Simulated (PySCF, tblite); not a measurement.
# CH₄AlBO₆, a small gas-phase stand-in for a defect centre: NMR shifts, core binding energies and electronic excitations

Aim: the NMR shifts, core binding energies and electronic excitations of `OB(O)O[C][O][Al]([OH])[OH]`. It is drawn as: twofold C.

Programs: tblite 0.8.0 and PySCF 2.14.0. All values are calculated, for the isolated system unless a continuum is named. Atoms count from 0, parts from 1.

## 1. The system as given

13 atoms, charge 0, multiplicity 1; geometry: distance geometry start.

## 2. Relaxing the cluster with GFN2-xTB

The job: settings as JSON, then the geometry in Å.

```
{"job": {"kind": "relax", "xc": "GFN2-xTB", "basis": "xTB"}, "charge": 0, "multiplicity": 1}
C      0.818105     0.064227    -0.189223
O      0.284564     1.077490    -0.984603
B     -1.000625     0.990129    -1.727516
O     -1.778361    -0.252668    -1.582068
O     -1.778054     2.248292    -1.843741
O      1.111171    -1.019246     0.634498
Al    -0.150690    -2.180194     1.365651
O     -0.801956    -3.505909     0.223952
O     -1.387198    -1.429712     2.544023
H     -2.671134    -0.307055    -1.225915
H     -1.540899     3.122012    -1.428401
H     -1.169501    -3.342304    -0.664623
H     -1.731545    -0.514332     2.466711
```

Level: GFN2-xTB geometry optimisation, gas phase.

Command:

```
$ OMP_NUM_THREADS=1 python cluster_run.py task.json out
```

This one command runs all jobs of the session in turn.

The log of the run:

```text
step      E/eV     max force
  0    -841.18372    6.047
  1    -842.92178    4.240
  2    -844.67209    3.314
  3    -845.13344    2.533
  4    -845.39603    2.491
  5    -845.77162    3.501
  6    -846.06946    2.139
  7    -846.34520    2.351
  8    -846.46247    1.816
  9    -846.57915    1.276
 10    -846.80641    1.302
 11    -846.89778    0.995
 12    -846.98832    0.930
 13    -847.08611    0.847
 14    -847.15600    0.911
 15    -847.20383    0.756
 16    -847.21065    1.381
 17    -847.27176    0.694
 18    -847.33005    0.574
 19    -847.47959    0.900
 20    -847.55574    2.163
 21    -847.64710    0.838
 22    -847.73595    0.869
 23    -847.78809    1.000
 24    -847.81274    0.826
 25    -847.84644    0.625
 26    -847.89167    0.526
 27    -847.90258    0.308
 28    -847.90915    0.267
 29    -847.91582    0.247
 30    -847.92395    0.254
 31    -847.93359    0.339
 32    -847.94151    0.361
 33    -847.94744    0.227
 34    -847.95176    0.170
 35    -847.95490    0.164
 36    -847.95681    0.133
 37    -847.95848    0.143
 38    -847.96057    0.141
 39    -847.96323    0.134
 40    -847.96532    0.117
 41    -847.96656    0.089
 42    -847.96724    0.077
 43    -847.96789    0.069
 44    -847.96863    0.060
 45    -847.96933    0.069
 46    -847.96989    0.066
 47    -847.97032    0.068
 48    -847.97066    0.039
 49    -847.97099    0.045
 50    -847.97136    0.063
 51    -847.97183    0.083
 52    -847.97237    0.079
 53    -847.97287    0.053
 54    -847.97327    0.046
 55    -847.97360    0.052
 56    -847.97395    0.058
 57    -847.97437    0.065
 58    -847.97488    0.059
 59    -847.97548    0.077
 60    -847.97610    0.074
 61    -847.97666    0.055
 62    -847.97713    0.079
 63    -847.97759    0.063
 64    -847.97818    0.088
 65    -847.97929    0.078
 66    -847.98076    0.096
 67    -847.98190    0.062
 68    -847.98231    0.058
 69    -847.98248    0.085
 70    -847.98259    0.037
 71    -847.98274    0.033
 72    -847.98297    0.068
 73    -847.98330    0.101
 74    -847.98375    0.103
 75    -847.98431    0.071
 76    -847.98488    0.050
 77    -847.98542    0.060
 78    -847.98588    0.076
 79    -847.98619    0.062
 80    -847.98644    0.040
 81    -847.98681    0.042
 82    -847.98731    0.057
 83    -847.98768    0.070
 84    -847.98800    0.051
 85    -847.98819    0.030
 86    -847.98832    0.032
 87    -847.98849    0.036
 88    -847.98891    0.051
 89    -847.98941    0.051
 90    -847.98981    0.031
 91    -847.98999    0.021
 92    -847.99004    0.018
 93    -847.99008    0.018
 94    -847.99013    0.018
 95    -847.99019    0.020
 96    -847.99026    0.026
 97    -847.99034    0.033
 98    -847.99045    0.032
 99    -847.99058    0.040
100    -847.99068    0.038
101    -847.99074    0.025
102    -847.99078    0.013
103    -847.99082    0.016
104    -847.99086    0.032
105    -847.99091    0.036
106    -847.99097    0.041
107    -847.99104    0.024
108    -847.99108    0.020
109    -847.99110    0.017
110    -847.99112    0.017
111    -847.99114    0.012
112    -847.99117    0.016
113    -847.99120    0.017
114    -847.99124    0.017
115    -847.99127    0.018
116    -847.99130    0.016
117    -847.99134    0.018
118    -847.99137    0.019
119    -847.99139    0.013
120    -847.99142    0.012
121    -847.99143    0.010
122    -847.99145    0.010
123    -847.99146    0.010
124    -847.99147    0.010
125    -847.99149    0.013
126    -847.99152    0.017
127    -847.99154    0.014
128    -847.99156    0.010
129    -847.99157    0.008
130    -847.99158    0.007
```

Step by step:

| step | energy from step 0 (eV) | largest force (eV/Å) |
| --- | --- | --- |
| 0 | 0.0000 | 6.0471 |
| 5 | -4.5879 | 3.5015 |
| 10 | -5.6227 | 1.3016 |
| 15 | -6.0201 | 0.7558 |
| 20 | -6.3720 | 2.1623 |
| 25 | -6.6627 | 0.6256 |
| 30 | -6.7402 | 0.2538 |
| 35 | -6.7712 | 0.1641 |
| 40 | -6.7816 | 0.1165 |
| 45 | -6.7856 | 0.0696 |
| 50 | -6.7876 | 0.0626 |
| 55 | -6.7899 | 0.0520 |
| 60 | -6.7924 | 0.0744 |
| 65 | -6.7956 | 0.0779 |
| 70 | -6.7989 | 0.0368 |
| 75 | -6.8006 | 0.0708 |
| 80 | -6.8027 | 0.0406 |
| 85 | -6.8045 | 0.0303 |
| 90 | -6.8061 | 0.0311 |
| 95 | -6.8065 | 0.0204 |
| 100 | -6.8070 | 0.0382 |
| 105 | -6.8072 | 0.0360 |
| 110 | -6.8074 | 0.0172 |
| 115 | -6.8075 | 0.0186 |
| 120 | -6.8077 | 0.0124 |
| 125 | -6.8078 | 0.0130 |
| 130 | -6.8079 | 0.0064 |

Distances of close pairs at the start and the end, largest changes first:

| bond | before (Å) | after (Å) | change (Å) |
| --- | --- | --- | --- |
| O3–Al6 | 3.880 | 1.917 | -1.962 |
| Al6–O7 | 1.867 | 1.647 | -0.220 |
| Al6–O8 | 1.866 | 1.647 | -0.219 |
| O1–B2 | 1.487 | 1.341 | -0.146 |
| C0–O5 | 1.392 | 1.256 | -0.137 |
| B2–O4 | 1.484 | 1.354 | -0.130 |
| O5–Al6 | 1.864 | 1.751 | -0.113 |
| B2–O3 | 1.473 | 1.398 | -0.075 |

Bonds that formed: O3–Al6.

## 3. Geometry optimisation at PBE0-D3(BJ)/def2-SVP

The job: settings as JSON, then the geometry in Å.

```
{"job": {"xc": "PBE0", "basis": "def2-SVP", "d3": "d3bj", "grid": 2, "kind": "geom", "shake": 0.01}, "charge": 0, "multiplicity": 1}
C      2.180580     0.661635     0.017101
O      1.241006     1.441698    -0.710924
B     -0.090970     1.257474    -0.887186
O     -0.759095     0.203925    -0.321754
O     -0.813027     2.103549    -1.639243
O      1.653327    -0.308002     0.579623
Al     0.111847    -1.097462     0.774616
O     -0.047597    -2.438724    -0.160836
O     -0.592976    -0.780238     2.255209
H     -1.731746     0.204941    -0.525384
H     -0.340825     2.837581    -2.011302
H      0.028673    -3.310042    -0.506589
H     -0.828987    -0.793707     3.144073
```

The log of the run:

```text
step   0  E = -758.27704305  max force = 0.040352
step   1  E = -758.28572737  max force = 0.016414
step   2  E = -758.28658727  max force = 0.004844
step   3  E = -758.28748940  max force = 0.009819
step   4  E = -758.28878960  max force = 0.020805
step   5  E = -758.28939271  max force = 0.011683
step   6  E = -758.28980839  max force = 0.001882
step   7  E = -758.28983249  max force = 0.001056
step   8  E = -758.28985910  max force = 0.000978
step   9  E = -758.28987977  max force = 0.001253
step  10  E = -758.28990223  max force = 0.001082
step  11  E = -758.28991755  max force = 0.000968
step  12  E = -758.28993525  max force = 0.001495
step  13  E = -758.28995399  max force = 0.001506
step  14  E = -758.28996648  max force = 0.001114
step  15  E = -758.28997505  max force = 0.000388
optimisation converged
```

It took 2 min on 1 thread of AMD EPYC 9R45, shared host; peak memory 0.78 GiB.

Relaxation path:

| step | energy from step 0 (eV) | largest force component (eV/Å) |
| --- | --- | --- |
| 0 | 0.0000 | 2.0750 |
| 1 | -0.2363 | 0.8440 |
| 2 | -0.2597 | 0.2491 |
| 3 | -0.2843 | 0.5049 |
| 4 | -0.3196 | 1.0698 |
| 5 | -0.3361 | 0.6008 |
| 6 | -0.3474 | 0.0968 |
| 7 | -0.3480 | 0.0543 |
| 8 | -0.3487 | 0.0503 |
| 9 | -0.3493 | 0.0644 |
| 10 | -0.3499 | 0.0556 |
| 11 | -0.3503 | 0.0498 |
| 12 | -0.3508 | 0.0769 |
| 13 | -0.3513 | 0.0774 |
| 14 | -0.3517 | 0.0573 |
| 15 | -0.3519 | 0.0200 |

Close pairs (by a distance rule), those that changed most:

| bond | before (Å) | after (Å) | change (Å) |
| --- | --- | --- | --- |
| Al6–O7 | 1.643 | 1.701 | +0.058 |
| O5–Al6 | 1.743 | 1.796 | +0.053 |
| B2–O3 | 1.370 | 1.416 | +0.047 |
| O8–H12 | 0.920 | 0.956 | +0.036 |
| Al6–O8 | 1.670 | 1.702 | +0.032 |
| O3–H9 | 0.994 | 0.967 | -0.027 |
| C0–O5 | 1.239 | 1.264 | +0.025 |
| O4–H10 | 0.949 | 0.964 | +0.015 |

The end geometry stands in the next job.

| at the end point | value |
| --- | --- |
| rotational constants (GHz, main isotopes) | 2.174, 1.055, 0.914 |
| dipole moment (D) | 4.49 |

## 4. Nuclear shieldings: PBE0/pcSseg-1

The job: settings as JSON, then the geometry in Å.

```
{"job": {"kind": "nmr", "xc": "PBE0", "basis": "pcSseg-1"}, "charge": 0, "multiplicity": 1}
C      2.136402     0.936641    -0.122412
O      1.072832     1.648178    -0.750780
B     -0.246273     1.390560    -0.860215
O     -0.821140     0.218430    -0.311268
O     -1.122710     2.201015    -1.483582
O      1.703809    -0.126771     0.407004
Al     0.197984    -1.074344     0.653823
O      0.101897    -2.462861    -0.323785
O     -0.446349    -0.943608     2.223968
H     -1.776842     0.151814    -0.443861
H     -0.692264     2.987266    -1.838440
H      0.278583    -3.370599    -0.082408
H     -0.376466    -1.573652     2.939632
```

With the program's defaults for keys left out, this is: GIAO PBE0/pcSseg-1 NMR shielding, non-relativistic, gas phase.

The log of the run:

```text
coarse grid: 12792 points
cycle   1  E = -758.2064711814  dE =  1.556e+00  |g| = 1.482e+00  |ddm| = 3.455e+00
cycle   2  E = -757.7384913961  dE =  4.680e-01  |g| = 2.179e+00  |ddm| = 2.063e+00
cycle   3  E = -758.5804026161  dE = -8.419e-01  |g| = 1.726e-01  |ddm| = 1.378e+00
cycle   4  E = -758.5847656078  dE = -4.363e-03  |g| = 9.481e-02  |ddm| = 1.536e-01
cycle   5  E = -758.5861919821  dE = -1.426e-03  |g| = 2.659e-02  |ddm| = 5.719e-02
cycle   6  E = -758.5863107350  dE = -1.188e-04  |g| = 7.690e-03  |ddm| = 1.873e-02
cycle   7  E = -758.5863203789  dE = -9.644e-06  |g| = 1.722e-03  |ddm| = 4.360e-03
final grid: 123048 points
cycle   8  E = -758.6953421053  dE = -3.149e-05  |g| = 1.350e-02  |ddm| = 1.857e-02
cycle   9  E = -758.6953065462  dE =  3.556e-05  |g| = 1.984e-02  |ddm| = 1.653e-02
cycle  10  E = -758.6953717452  dE = -6.520e-05  |g| = 8.819e-04  |ddm| = 1.006e-02
cycle  11  E = -758.6953718730  dE = -1.278e-07  |g| = 2.862e-04  |ddm| = 6.040e-04
cycle  12  E = -758.6953718857  dE = -1.267e-08  |g| = 8.346e-05  |ddm| = 1.648e-04
cycle  13  E = -758.6953718869  dE = -1.196e-09  |g| = 2.201e-05  |ddm| = 6.697e-05
cycle  14  E = -758.6953718870  dE = -7.935e-11  |g| = 1.023e-05  |ddm| = 1.850e-05
converged SCF energy = -758.6953718870

GIAO shielding tensors (ppm)
atom      isotropic    diamagn.    paramagn.     s11        s22        s33       span
  0 C     -127.550     237.425    -364.975   -446.086     24.946     38.488    484.574
  1 O       42.352     396.890    -354.537   -190.604    123.729    193.932    384.535
  2 B       87.647     196.540    -108.892     72.591     85.678    104.673     32.083
  3 O      253.169     397.394    -144.225    215.627    259.085    284.795     69.168
  4 O      241.028     386.717    -145.689    163.201    261.341    298.542    135.341
  5 O      -47.493     399.252    -446.745   -323.332    -35.427    216.279    539.612
  6 Al     513.644     795.736    -282.092    461.547    495.829    583.556    122.009
  7 O      323.816     387.842     -64.026    299.688    312.121    359.639     59.950
  8 O      323.139     387.916     -64.776    299.209    311.672    358.538     59.328
  9 H       26.623      31.654      -5.031     17.984     23.927     37.958     19.974
 10 H       27.295      29.055      -1.759     20.379     22.793     38.715     18.336
 11 H       30.203      30.755      -0.553     21.999     23.097     45.512     23.514
 12 H       30.244      30.775      -0.531     22.045     23.171     45.516     23.471
```

It took 12 s on 1 thread of AMD EPYC 9R45, shared host; peak memory 0.88 GiB.

Shifts follow as δ = σ(reference) − σ, with reference shieldings (ppm) from runs at the same level and on the same kind of geometry: 1H TMS 31.27, 13C TMS 184.4, 17O H2O 334.6, 11B BF3·OEt2 100.7, 27Al AlH4- 489.3. The references are single molecules in the gas phase, so shifts against H2O, NH3, PH3, H3PO4 or CFCl3 are not on the usual liquid scales and can be off by tens of ppm. Shifts against hydride references such as AlH4− lie on their own scale.

| atoms | environment | σ (ppm) | δ (ppm) |
| --- | --- | --- | --- |
| C0 | carbon bonded to 2 O | -127.6 | 312.0 |
| H9 | hydrogen on an oxygen bonded to Al, B | 26.62 | 4.64 |
| H10 | hydrogen on an oxygen bonded to B | 27.30 | 3.97 |
| H11 | hydrogen on an oxygen bonded to Al | 30.20 | 1.06 |
| H12 | hydrogen on an oxygen bonded to Al | 30.24 | 1.02 |
| O5 | oxygen bonded to C, Al | -47.5 | 382.1 |
| O1 | oxygen bonded to C, B | 42.4 | 292.2 |
| O4 | oxygen bonded to B, H | 241.0 | 93.5 |
| O3 | oxygen bonded to Al, B, H | 253.2 | 81.4 |
| O8 | oxygen bonded to Al, H | 323.1 | 11.4 |
| O7 | oxygen bonded to Al, H | 323.8 | 10.7 |
| B2 | boron bonded to 3 O | 87.6 | 13.1 |
| Al6 | aluminium bonded to 4 O | 513.6 | -24.4 |

The run also stored atomic charges by several schemes (e):

| atoms | Mulliken | IAO | Hirshfeld | ESP fit |
| --- | --- | --- | --- | --- |
| C0 | 0.29 | 0.18 | -0.01 | -0.37 |
| O1 | -0.48 | -0.39 | -0.21 | -0.27 |
| B2 | 0.70 | 0.63 | 0.33 | 0.87 |
| O3 | -0.53 | -0.52 | -0.14 | -0.30 |
| O4 | -0.40 | -0.55 | -0.25 | -0.74 |
| O5 | -0.56 | -0.49 | -0.22 | -0.07 |
| Al6 | 1.21 | 1.29 | 0.58 | 0.98 |
| O7 | -0.66 | -0.83 | -0.41 | -0.89 |
| O8 | -0.66 | -0.83 | -0.41 | -0.88 |

Mayer bond orders: C0–O1 0.85, O1–B2 1.17, B2–O3 0.84, B2–O4 1.27, C0–O5 1.40, O5–Al6 0.55, Al6–O7 0.98, Al6–O8 0.98, O3–Al6 0.35.

Ring of atoms C0, O1, B2, O3, O5, Al6: NICS(0) -1.3, NICS(1) -1.6, NICS(1)zz 1.4 ppm (means of both faces).

[end of part 1 of 2]
